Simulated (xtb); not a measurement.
# doublet C4H6Se+ at 3 levels

We compute a comparison of 3 runs (GFN2-xTB, GFN0-xTB, GFN1-xTB) of doublet C4H6Se+. 

The results are computed with xtb 6.7.1.

9 further runs of the same task are left out: 9 set aside as unsound or not needed.

**1. The system as given**

C4H6Se+: 11 atoms, total charge +1, spin state doublet. SMILES of the parent species: `CC#CC[SeH]`. Geometry: a GFN2-xTB relaxation, a rough one for these elements and not checked as a minimum. This is one conformer, not always the lowest. That shape belongs to the parent species and isn't relaxed for this state.

Bond lengths: C1–C2 1.445 Å, C2–C3 1.200 Å, C3–C4 1.435 Å, C4–Se5 2.002 Å, C1–H6 1.090 Å, C1–H7 1.090 Å, C1–H8 1.090 Å, C4–H9 1.092 Å, C4–H10 1.093 Å, Se5–H11 1.446 Å. Some angles: C1–C2–C3 178.1°, C2–C3–C4 177.9°, C3–C4–Se5 112.4°, C2–C1–H6 110.0°, C2–C1–H7 110.1°, C2–C1–H8 109.8°, C3–C4–H9 111.7°, C3–C4–H10 111.4°, Se5–C4–H9 106.7°, Se5–C4–H10 104.3°.

**2. Energy and gradient at GFN2-xTB (run 1)**

.CHRG reads:

```
1
```

.UHF reads:

```
1
```

coord reads:

```
$coord
     -2.992872647137     -2.125167102493      2.303330481523  c
     -0.968087796385     -0.698140419482      1.153526620994  c
      0.742435599843      0.497791655749      0.266394691788  c
      2.749041285277      1.909662735241     -0.886489422323  c
      1.920906605682      2.972028967983     -4.421354419264  se
     -3.840698272951     -1.039028115103      3.833555108200  h
     -2.267557965983     -3.898070358094      3.059674465643  h
     -4.439533584583     -2.541133617046      0.897771087287  h
      4.493296292829      0.810635815681     -0.989044859107  h
      3.092461213905      3.684077771742      0.112570985244  h
      1.510609269503      0.427342665823     -5.329915842723  h
$end
```

Run with:

```
xtb coord --gfn 2 --json --grad --parallel 1 > out.txt
```

The log of the run:

```text
* xtb version 6.7.1
[...]
          :  # basis functions                  32          :
[...]
          :  # electrons                        27          :
[...]
          :  Hamiltonian                  GFN2-xTB          :
[...]
          :  net charge                          1          :
          :  unpaired electrons                  1          :
[...]
   *** convergence criteria satisfied after 17 iterations ***
[...]
         ::                     SUMMARY                     ::
         :::::::::::::::::::::::::::::::::::::::::::::::::::::
         :: total energy             -14.246554285225 Eh    ::
         :: gradient norm              0.054779390614 Eh/a0 ::
         :: HOMO-LUMO gap              4.255603507472 eV    ::
         ::.................................................::
         :: SCC energy               -14.500170290956 Eh    ::
         :: -> isotropic ES            0.091071647306 Eh    ::
         :: -> anisotropic ES         -0.011916895309 Eh    ::
         :: -> anisotropic XC          0.011682505596 Eh    ::
         :: -> dispersion             -0.005322334634 Eh    ::
         :: repulsion energy           0.253616005730 Eh    ::
         :: add. restraining           0.000000000000 Eh    ::
         :: total charge               1.000000000000 e     ::
         :::::::::::::::::::::::::::::::::::::::::::::::::::::
[...]
        14        1.0432           -0.5783903             -15.7388 (HOMO)
        15                         -0.4219997             -11.4832 (LUMO)
[...]
     #   Z          covCN         q      C6AA      α(0)
     1   6 c        3.753    -0.108    22.622     6.782
     2   6 c        1.960     0.034    30.193     8.874
     3   6 c        2.000    -0.013    31.372     9.045
     4   6 c        3.787    -0.053    21.540     6.610
     5  34 se       1.923     0.311   225.601    26.172
     6   1 h        0.925     0.135     1.499     1.915
     7   1 h        0.925     0.123     1.593     1.974
     8   1 h        0.925     0.123     1.591     1.973
     9   1 h        0.924     0.148     1.405     1.854
    10   1 h        0.924     0.140     1.461     1.890
    11   1 h        0.925     0.160     1.323     1.799
[...]
     #   Z sym  total        # sym  WBO       # sym  WBO       # sym  WBO
 ---------------------------------------------------------------------------
     1   6 c    3.969 --     2 c    1.125     7 h    0.928     8 h    0.921
                             6 h    0.903
     2   6 c    3.937 --     3 c    2.564     1 c    1.125     5 se   0.155
     3   6 c    3.932 --     2 c    2.564     4 c    1.108     5 se   0.147
     4   6 c    3.966 --     3 c    1.108     5 se   1.006    10 h    0.915
                             9 h    0.899
     5  34 se   2.409 --     4 c    1.006    11 h    0.962     2 c    0.155
                             3 c    0.147
     6   1 h    0.946 --     1 c    0.903
     7   1 h    0.968 --     1 c    0.928
     8   1 h    0.980 --     1 c    0.921
     9   1 h    0.973 --     4 c    0.899
    10   1 h    0.979 --     4 c    0.915
[...]
molecular dipole:
                 x           y           z       tot (Debye)
 q only:        0.732       0.796      -1.523
   full:        0.762       0.765      -1.554       4.809
molecular quadrupole (traceless):
[...]
          | TOTAL ENERGY              -14.246554285225 Eh   |
          | GRADIENT NORM               0.054779390614 Eh/α |
          | HOMO-LUMO GAP               4.255603507472 eV   |
           -------------------------------------------------
[...]
```

Standard error:

```text
normal termination of xtb
```

Run time: 0.021 s. Hardware: 1 thread of AMD EPYC 9R45 (Zen 5), shared host.

**3. Energy and forces at GFN0-xTB (run 2)**

start.xyz reads:

```xyz
11

C     -1.583760    -1.124590     1.218870
C     -0.512290    -0.369440     0.610420
C      0.392880     0.263420     0.140970
C      1.454730     1.010550    -0.469110
Se     1.016500     1.572730    -2.339680
H     -2.032410    -0.549830     2.028630
H     -1.199940    -2.062770     1.619110
H     -2.349300    -1.344710     0.475080
H      2.377750     0.428970    -0.523380
H      1.636460     1.949530     0.059570
H      0.799380     0.226140    -2.820470
```

Run with:

```
xtb start.xyz -c 1 --uhf 1 --json --gfn 0 --grad --parallel 1 > out.txt
```

The log of the run, cut to the lines that bear on the results:

```text
* xtb version 6.7.1
[...]
          :  # basis functions                  38          :
[...]
          :  # electrons                        27          :
[...]
 Zeroth order Hamiltonian       ...        0 min,  0.000 sec ( 14.635%)
[...]
         ::                     SUMMARY                     ::
         :::::::::::::::::::::::::::::::::::::::::::::::::::::
         :: total energy             -13.236667506877 Eh    ::
         :: gradient norm              0.028192765340 Eh/a0 ::
         :: HOMO-LUMO gap              3.942701456214 eV    ::
         ::.................................................::
         :: H0 energy                -14.848183117231 Eh    ::
         :: repulsion energy           0.261199084092 Eh    ::
         :: electrostat energy         1.352706789767 Eh    ::
         :: -> Gsolv                   0.000000000000 Eh    ::
         ::    -> Gsasa                0.000000000000 Eh    ::
         ::    -> Gshift               0.000000000000 Eh    ::
         :: dispersion energy         -0.002390263505 Eh    ::
         :: short-range corr.          0.000000000000 Eh    ::
         :: add. restraining           0.000000000000 Eh    ::
         :: total charge               1.000000000000 e     ::
         :::::::::::::::::::::::::::::::::::::::::::::::::::::
[...]
        14        1.0000           -0.4090275             -11.1302 (HOMO)
        15                         -0.2641359              -7.1875 (LUMO)
[...]
          | TOTAL ENERGY              -13.236667506877 Eh   |
          | GRADIENT NORM               0.028192765340 Eh/α |
          | HOMO-LUMO GAP               3.942701456214 eV   |
           -------------------------------------------------
[...]
```

Standard error:

```text
normal termination of xtb
```

It took 0.017 s on 1 thread of AMD EPYC 9R45 (Zen 5), shared host.

**4. Energy and gradient at GFN1-xTB (run 3)**

coord is that of step 2.

Run with:

```
xtb --gfn 1 --grad --chrg 1 -u 1 -- coord > run.log 2> xtb.err
```

The log of the run:

```text
* xtb version 6.7.1
[...]
          :  # basis functions                  38          :
[...]
          :  # electrons                        27          :
[...]
          :  Hamiltonian                  GFN1-xTB          :
[...]
          :  net charge                          1          :
          :  unpaired electrons                  1          :
[...]
   *** convergence criteria satisfied after 18 iterations ***
[...]
         ::                     SUMMARY                     ::
         :::::::::::::::::::::::::::::::::::::::::::::::::::::
         :: total energy             -14.458633999855 Eh    ::
         :: gradient norm              0.069643064018 Eh/a0 ::
         :: HOMO-LUMO gap              4.651973057908 eV    ::
         ::.................................................::
         :: SCC energy               -14.701520481899 Eh    ::
         :: -> electrostatic           0.110744270882 Eh    ::
         :: repulsion energy           0.246514358872 Eh    ::
         :: dispersion energy         -0.003627876828 Eh    ::
         :: halogen bond corr.         0.000000000000 Eh    ::
         :: add. restraining           0.000000000000 Eh    ::
         :: total charge               1.000000000000 e     ::
         :::::::::::::::::::::::::::::::::::::::::::::::::::::
[...]
        14        1.0641           -0.6308047             -17.1651 (HOMO)
        15                         -0.4598478             -12.5131 (LUMO)
[...]
     #   Z sym  total        # sym  WBO       # sym  WBO       # sym  WBO
 ---------------------------------------------------------------------------
     1   6 c    3.971 --     2 c    1.118     7 h    0.941     8 h    0.926
                             6 h    0.912
     2   6 c    3.890 --     3 c    2.507     1 c    1.118     5 se   0.163
     3   6 c    3.895 --     2 c    2.507     4 c    1.122     5 se   0.151
     4   6 c    3.961 --     3 c    1.122     5 se   0.943    10 h    0.937
                             9 h    0.925
     5  34 se   2.303 --    11 h    0.966     4 c    0.943     2 c    0.163
                             3 c    0.151
     6   1 h    0.958 --     1 c    0.912
     7   1 h    0.979 --     1 c    0.941
     8   1 h    0.985 --     1 c    0.926
     9   1 h    0.984 --     4 c    0.925
    10   1 h    0.990 --     4 c    0.937
[...]
          | TOTAL ENERGY              -14.458633999855 Eh   |
          | GRADIENT NORM               0.069643064018 Eh/α |
          | HOMO-LUMO GAP               4.651973057908 eV   |
           -------------------------------------------------
[...]
```

Standard error:

```text
normal termination of xtb
```

Run time: 0.021 s. Hardware: 1 thread of AMD EPYC 9R45 (Zen 5), shared host.

**5. The series**

| run | level | energy (Eh) | HOMO energy (eV) | LUMO energy (eV) | dispersion energy (kJ/mol) | wall time |
| --- | --- | --- | --- | --- | --- | --- |
| 1 | GFN2-xTB | -14.246554 | -15.74 | -11.48 | -13.97 | 0.021 s |
| 2 | GFN0-xTB | -13.236668 | -11.13 | -7.19 | -6.28 | 0.017 s |
| 3 | GFN1-xTB | -14.458634 | -17.17 | -12.51 | -9.52 | 0.021 s |

**6. Outcome**

| quantity | value |
| --- | --- |
| run 3: total energy | -14.45863 Eh |
| run 3: HOMO energy (partly filled) | -17.17 eV |
| run 3: LUMO energy | -12.51 eV |
| run 3: dispersion energy | -9.52 kJ/mol |
| run 3: largest force on an atom | 2.476 eV/Å |

**Reading.** Force-field and semi-empirical energies have zeros of their own, so their totals don't compare. All runs together took 0.059 s, the longest 0.021 s.
